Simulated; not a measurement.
**RaTe (rocksalt): response to moved atoms and strain**

Aim: move atoms of RaTe (rocksalt) or strain its cell, and read the forces, the stress and the rise in energy. The start comes from a prototype table, not from a measured structure.

Program: an electronic-structure code. Level of theory: DFT PBE with spin–orbit coupling, plane waves, PAW. These are calculated values, not measurements.

## (1) Starting point

Symmetry: Fm-3m, No. 225, cubic system. Conventional cell: a = 7.266 Å, b = 7.266 Å, c = 7.266 Å, α = 90.00°, β = 90.00°, γ = 90.00°. Ra (site symmetry m-3m) has 6 Te at 3.63 Å as nearest neighbours. Te (site symmetry m-3m) is surrounded by 6 Ra at 3.63 Å.

Structure file:

```xyz
2
Lattice="0.0000 3.6329 3.6329 3.6329 0.0000 3.6329 3.6329 3.6329 0.0000" Properties=species:S:1:pos:R:3 pbc="T T T"
Ra    3.6329    3.6329    3.6329
Te    0.0000    0.0000    0.0000
```

An earlier run at PBE with spin–orbit coupling left this cell at 47.948 Å³/atom and -0.08 GPa (6×6×6 mesh).

The changes: atom 1 (Ra) moved 0.08 Å along y; strain e5 = +0.03, atoms carried along.

## (2) Atom 1 (Ra) moved 0.08 Å along y

File input.yaml:

```yaml
crystal:
  lattice:
    - [0.0, 3.6329263881, 3.6329263881]
    - [3.6329263881, 0.0, 3.6329263881]
    - [3.6329263881, 3.6329263881, 0.0]
  atoms:
    - { symbol: Ra, position: [0.5110104075, 0.4889895925, 0.5110104075] }
    - { symbol: Te, position: [0.0, 0.0, 0.0] }
basis:
  ecutwfc: 600
  ecutrho_ratio: 5
kpoints:
  mp_grid: { grid: [6, 6, 6] }
hamiltonian:
  xc: pbe
scf:
  occupations: { method: gaussian, width: 0.05 }
output:
  forces: true
  stress: true
  eigenvalues: true
  populations: true
magnetization:
  noncollinear: true
  spin_orbit: true
```

What it wrote:

```text
Warning: RAYON_NUM_THREADS=4 ignored (pool sized by the plan → 4); use --threads N
Engine: dft, x86_64-unknown-linux-gnu
Pseudopotentials: kind: paw_fr
Pseudopotential: Ra, paw, valence charge 20, recommended cutoff 540 eV (normal), Ra.paw
Pseudopotential: Te, paw_fr, valence charge 16, recommended cutoff 420 eV (normal), Te.paw#standard-fr
Functional definition: PBE
  parameter kappa = 0.804
  parameter beta = 0.06672455060314922
  exchange = pbe_x(kappa = kappa, mu = beta*pi^2/3)
  correlation = pbe_c(beta = beta)
non-collinear run that drives no moment, with spin-orbit: no starting moment large enough to seed its density (crystal.atoms[].spin), no starting occupations that ask for one, no magnetisation constraint and no magnetic field, so the semilocal B_xc is pinned to zero
Crystal: 2 atoms, lattice volume = 95.896 Å³
Basis set: ecut = 600 eV, 3143 PW (Γ), exchange–correlation on 96×96×96 points (8 copies of the dense FFT grid, shifted against one another)
Bands: 44, of which v1, the nominal top of the filled ones, is band 36 counted from 1 (35 counted from 0)
Symmetry: 8 space group operations + 8 with time reversal
Magnetic group: BNS 107.228 (UNI 888), of the structure as read, at distance tolerance 4.6e-5 Å
k-points: 30 of 216 (time reversal used)
Projection manifold: j_resolved (fully-relativistic pseudo-atomic orbitals)
Non-local potential: Ra, projectors of the file, resolved by j, some branches' replaced by their own, l = 0: 3, l = 1: 6, l = 2: 6, l = 3: 6
Non-local potential: Te, projectors of the file, l = 0: 2, l = 1: 4, l = 2: 4, l = 3: 4
PAW form: soft (Blöchl's): semilocal exchange-correlation on the pseudo side does not see the compensation charge
PAW one-centre angular grid: Ra, 590 points (default); XC on 96 Gauss nodes
PAW one-centre angular grid: Te, 590 points (default); XC on 64 Gauss nodes
Initial density: superposition of atomic densities (chi_scale 0.1, normalization cell, long waves kept (reshape's long-wave potential 0.00 eV rms))
Initial wavefunctions: pseudopotential atomic-orbital guess
Functional: x = pbe(κ = 0.804, μ = 0.2195149727645171), c = pbe(β = 0.06672455060314922)
SCF iter   1: F=—  HF=-22350.064639 eV  |F-HF|=—  |Δ(HF+E_count)|=         —  Δρ=3.71e-2  dr2=2.81e0  dr2_m=0.00e0 (ungated)  ethr=3.10e-3  |M|=0.00e0 ∫|m|=0.00e0 μB  |m|>n=0.0e0 m-floor=0.0e0 τ_xc=0.0e0  β_m=0.30  ⟨swp⟩=12.0  Hψ=7616  notcnv=0
preconditioner: auto → none  [insulator: Δε(μ)=0.629 eV  Ē_g=9.144 eV  σ=0.050 eV  W_gap=1.00  n_scr=14 (ndim 8)  ℏωp=13.1 eV  f_vac=0.000  D(μ)=0.00/eV (n_scr^D=0)  ε∞_Penn≈3.1]
SCF iter   2: F=—  HF=-22349.054760 eV  |F-HF|=—  |Δ(HF+E_count)|=    1.01e0  Δρ=1.60e-2  dr2=3.71e-1  dr2_m=0.00e0 (ungated)  ethr=3.10e-3  |M|=0.00e0 ∫|m|=0.00e0 μB  |m|>n=0.0e0 m-floor=0.0e0 τ_xc=0.0e0  β_m=0.37  ⟨swp⟩=3.3  Hψ=2551  notcnv=0  defer=96
SCF iter   3: F=—  HF=-22348.945588 eV  |F-HF|=—  |Δ(HF+E_count)|=   1.09e-1  Δρ=6.65e-3  dr2=5.05e-2  dr2_m=0.00e0 (ungated)  ethr=1.03e-3  |M|=0.00e0 ∫|m|=0.00e0 μB  |m|>n=0.0e0 m-floor=0.0e0 τ_xc=0.0e0  β_m=0.60  ⟨swp⟩=3.8  Hψ=2156  notcnv=0  defer=98
SCF iter   4: F=—  HF=-22348.947083 eV  |F-HF|=—  |Δ(HF+E_count)|=   1.49e-3  Δρ=8.28e-4  dr2=5.85e-4  dr2_m=0.00e0 (ungated)  ethr=1.40e-4  |M|=0.00e0 ∫|m|=0.00e0 μB  |m|>n=0.0e0 m-floor=0.0e0 τ_xc=0.0e0  β_m=0.67  ⟨swp⟩=2.2  Hψ=1820  notcnv=0  defer=96
SCF iter   5: F=—  HF=-22348.947622 eV  |F-HF|=—  |Δ(HF+E_count)|=   5.39e-4  Δρ=2.03e-4  dr2=3.07e-5  dr2_m=0.00e0 (ungated)  ethr=1.62e-6  |M|=0.00e0 ∫|m|=0.00e0 μB  |m|>n=0.0e0 m-floor=0.0e0 τ_xc=0.0e0  β_m=0.68  ⟨swp⟩=2.0  Hψ=2084  notcnv=0  defer=96
SCF iter   6: F=—  HF=-22348.947667 eV  |F-HF|=—  |Δ(HF+E_count)|=   4.46e-5  Δρ=7.03e-5  dr2=4.97e-6  dr2_m=0.00e0 (ungated)  ethr=8.52e-8  |M|=0.00e0 ∫|m|=0.00e0 μB  |m|>n=0.0e0 m-floor=0.0e0 τ_xc=0.0e0  β_m=0.65  ⟨swp⟩=2.0  Hψ=2312  notcnv=0  defer=96
SCF iter   7: F=—  HF=-22348.947668 eV  |F-HF|=—  |Δ(HF+E_count)|=   1.61e-6  Δρ=1.51e-5  dr2=2.36e-7  dr2_m=0.00e0 (ungated)  ethr=1.38e-8  |M|=0.00e0 ∫|m|=0.00e0 μB  |m|>n=0.0e0 m-floor=0.0e0 τ_xc=0.0e0  β_m=0.64  ⟨swp⟩=2.0  Hψ=2244  notcnv=0  defer=96
SCF iter   8: F=-22348.947668 eV  HF=-22348.947668 eV  |F-HF|=7.85e-9  |Δ(HF+E_count)|=   1.65e-7  Δρ=3.19e-6  dr2=5.60e-9  dr2_m=0.00e0 (ungated)  ethr=2.78e-10  |M|=0.00e0 ∫|m|=0.00e0 μB  |m|>n=0.0e0 m-floor=0.0e0 τ_xc=0.0e0  ⟨swp⟩=14.8  Hψ=7349  notcnv=0
SCF 1 converged in 8 iterations: F = -22348.947668 eV  dr2 = 5.60e-9
SCF converged after 8 iterations
Magnetization: |M| = 0.0000 μB,  M = (+0.0000, +0.0000, +0.0000) μB
Absolute magnetization: 0.0000 μB (∫|m|)
  site 0: m = (+0.0000, +0.0000, +0.0000) μB, |m| = 0.0000 μB  (R = 1.47 Å)
  site 1: m = (+0.0000, +0.0000, +0.0000) μB, |m| = 0.0000 μB  (R = 1.47 Å)
Free energy (F): -22348.947668 eV
Harris-Foulkes:  -22348.947668 eV  (|F-HF|=7.85e-9)
Internal energy: -22348.947668 eV  (E = F + TS)
E sigma→0 (E₀):  -22348.947668 eV
Fermi energy:    7.927208 eV
--- Per-component energies (eV) ---
  E_band       = -873.880105
  E_kinetic    = 506.791117
  E_local      = -4635.875701  (includes V_loc(G=0)·N_el)
  E_nonlocal   = 180.338091
  E_hartree    = 2091.088977
  E_xc         = -724.346699
  E_vxc        = -300.565383  (∫ρ·V_xc dr)
  E_paw        = -16096.161114  (= ΣΔE_a)
  E_vpaw       = -806.743767  (= ΣTr[D̂ρ^β])
  E_aug_tail   = 0.000251  (compensation charges beyond the density's cutoff)
  E_ewald      = -3670.782589
  E_smearing   = -0.000000  (= −TS)
  E_closure    = 0.000000  (closes the sum)
  Σ components = -22348.947668   (vs F -22348.947668, Δ=0.00e0)
--- Forces (eV/Å), atoms counted from 1 ---
  atom   1  Ra     0.00000000    -0.13769693     0.00000000
  atom   2  Te     0.00000000     0.13772544     0.00000000
  max |Σ_I F_I| component: 2.85e-5 eV/Å
--- Stress (GPa, compression-positive) ---
       -0.092221      -0.000000       0.000000
       -0.000000       0.064877       0.000000
        0.000000       0.000000      -0.092221
  P = ⅓ Tr σ = -0.0399 GPa (-0.399 kbar)
--- Band table (eV; the first three rows and the last of 30) ---
  k-point 0: bands = ["-59.1120", "-59.1120", "-59.1117", "-59.1117", "-53.5688", "-53.5688", "-53.5648", "-53.5648", "-53.5646", "-53.5646", "-28.7526", "-28.7526", "-28.7525", "-28.7525", "-27.2898", "-27.2898", "-27.2897", "-27.2897", "-27.2852", "-27.2852", "-21.8239", "-21.8239", "-7.8330", "-7.8330", "-2.4597", "-2.4597", "-2.2496", "-2.2496", "-2.2357", "-2.2357", "6.2094", "6.2094", "7.1150", "7.1150", "7.1161", "7.1161", "9.1679", "9.1679", "10.1274", "10.1274", "10.1317", "10.1317", "10.2802", "10.2802"]
  k-point 1: bands = ["-59.1120", "-59.1120", "-59.1117", "-59.1117", "-53.5688", "-53.5688", "-53.5648", "-53.5648", "-53.5646", "-53.5646", "-28.7526", "-28.7526", "-28.7524", "-28.7524", "-27.2898", "-27.2898", "-27.2897", "-27.2897", "-27.2852", "-27.2852", "-21.8223", "-21.8223", "-7.8472", "-7.8450", "-2.8258", "-2.7859", "-2.2549", "-2.2547", "-1.8400", "-1.7980", "5.8099", "5.8394", "6.5007", "6.5378", "6.7996", "6.7999", "9.8898", "9.8918", "10.4129", "10.4365", "10.4693", "10.4822", "10.5572", "10.5891"]
  k-point 2: bands = ["-59.1120", "-59.1120", "-59.1117", "-59.1117", "-53.5688", "-53.5688", "-53.5648", "-53.5648", "-53.5646", "-53.5646", "-28.7526", "-28.7526", "-28.7524", "-28.7524", "-27.2898", "-27.2898", "-27.2896", "-27.2896", "-27.2851", "-27.2851", "-21.8190", "-21.8189", "-7.8734", "-7.8712", "-3.1042", "-3.0809", "-2.2626", "-2.2625", "-1.3979", "-1.3719", "5.0810", "5.0918", "5.9692", "5.9843", "6.3254", "6.3256", "10.3345", "10.3407", "11.3395", "11.3433", "11.3790", "11.3796", "11.9253", "11.9592"]
  k-point 29: bands = ["-59.1120", "-59.1120", "-59.1117", "-59.1117", "-53.5688", "-53.5688", "-53.5648", "-53.5648", "-53.5646", "-53.5646", "-28.7526", "-28.7526", "-28.7525", "-28.7525", "-27.2898", "-27.2898", "-27.2898", "-27.2898", "-27.2851", "-27.2851", "-21.8147", "-21.8147", "-7.8886", "-7.8886", "-2.5790", "-2.5790", "-2.3918", "-2.3918", "-2.2267", "-2.2267", "6.0924", "6.0924", "6.2298", "6.2298", "6.9690", "6.9690", "8.7377", "8.7377", "10.8789", "10.8789", "11.9172", "11.9172", "12.7287", "12.7287"]
--- Löwdin populations: 2 sites ---
  site symbol       q [e]
     0     Ra     18.4798
     1     Te     17.2861
  spilling = 0.006504 (of n_electrons = 36.000000)
```

It took 48 s on 4 threads of an x86-64 CPU, shared host; peak memory 1.6 GiB.

Read off: volume 47.948 Å³/atom, pressure -0.04 GPa, mesh gap 1.62 eV.

Forces on the atoms, as numbers:

```
atom  x (eV/Å)  y (eV/Å)  z (eV/Å)
 Ra1     0.000    -0.138     0.000
 Te2     0.000     0.138     0.000
```

## (3) Strain e5 = +0.03, atoms carried along

File input.yaml:

```yaml
crystal:
  lattice:
    - [0.0544938958, 3.6329263881, 3.6329263881]
    - [3.6874202839, 0.0, 3.6874202839]
    - [3.6329263881, 3.6329263881, 0.0544938958]
  atoms:
    - { symbol: Ra, position: [0.5, 0.5, 0.5] }
    - { symbol: Te, position: [0.0, 0.0, 0.0] }
basis:
  ecutwfc: 600
  ecutrho_ratio: 5
kpoints:
  mp_grid: { grid: [6, 6, 6] }
hamiltonian:
  xc: pbe
scf:
  occupations: { method: gaussian, width: 0.05 }
output:
  forces: true
  stress: true
  eigenvalues: true
  populations: true
magnetization:
  noncollinear: true
  spin_orbit: true
```

What it wrote, cut to the lines that bear on the results:

```text
Warning: RAYON_NUM_THREADS=4 ignored (pool sized by the plan → 4); use --threads N
[...]
Pseudopotentials: kind: paw_fr
Pseudopotential: Ra, paw, valence charge 20, recommended cutoff 540 eV (normal), Ra.paw
Pseudopotential: Te, paw_fr, valence charge 16, recommended cutoff 420 eV (normal), Te.paw#standard-fr
Functional definition: PBE
[...]
non-collinear run that drives no moment, with spin-orbit: no starting moment large enough to seed its density (crystal.atoms[].spin), no starting occupations that ask for one, no magnetisation constraint and no magnetic field, so the semilocal B_xc is pinned to zero
Crystal: 2 atoms, lattice volume = 95.874 Å³
Basis set: ecut = 600 eV, 3191 PW (Γ), exchange–correlation on 96×96×96 points (8 copies of the dense FFT grid, shifted against one another)
Bands: 44, of which v1, the nominal top of the filled ones, is band 36 counted from 1 (35 counted from 0)
[...]
SCF converged after 7 iterations
Magnetization: |M| = 0.0000 μB,  M = (+0.0000, +0.0000, +0.0000) μB
Absolute magnetization: 0.0000 μB (∫|m|)
  site 0: m = (+0.0000, +0.0000, +0.0000) μB, |m| = 0.0000 μB  (R = 1.50 Å)
  site 1: m = (+0.0000, +0.0000, +0.0000) μB, |m| = 0.0000 μB  (R = 1.50 Å)
Free energy (F): -22348.950465 eV
[...]
E sigma→0 (E₀):  -22348.950465 eV
Fermi energy:    7.942882 eV
[...]
--- Forces (eV/Å), atoms counted from 1 ---
  atom   1  Ra     0.00000000     0.00000000     0.00000000
  atom   2  Te     0.00000000    -0.00000000     0.00000000
[...]
--- Stress (GPa, compression-positive) ---
       -0.077534       0.000000      -0.297421
        0.000000      -0.086603      -0.000000
       -0.297421      -0.000000      -0.077534
  P = ⅓ Tr σ = -0.0806 GPa (-0.806 kbar)
--- Band table (eV; the first three rows and the last of 46) ---
[...]
--- Löwdin populations: 2 sites ---
  site symbol       q [e]
     0     Ra     18.4801
     1     Te     17.2860
  spilling = 0.006498 (of n_electrons = 36.000000)
```

Run time: 48 s. Hardware: 4 threads of an x86-64 CPU, shared host; peak memory 1.6 GiB.

Read off: volume 47.937 Å³/atom, pressure -0.08 GPa, mesh gap 1.59 eV.

## (4) Results

| change | change of free energy (meV/atom) | largest force (eV/Å) | largest change of stress (GPa) |
| --- | --- | --- | --- |
| atom 1 (Ra) moved 0.08 Å along y | 2.73 | 0.138 | 0.14 |
| strain e5 = +0.03, atoms carried along | 1.33 | 0.000 | 0.30 |

Moving atom 1 by 0.08 Å meets a restoring force of 0.138 eV/Å along the move, a force constant of about 1.7 eV/Å². The strain e5 = +0.03 changes that stress component by -0.30 GPa (compression positive), a ratio of 10 GPa; that is a secant over a finite strain with the atoms carried along, not the elastic constant. Not one of these changes lowers the energy.
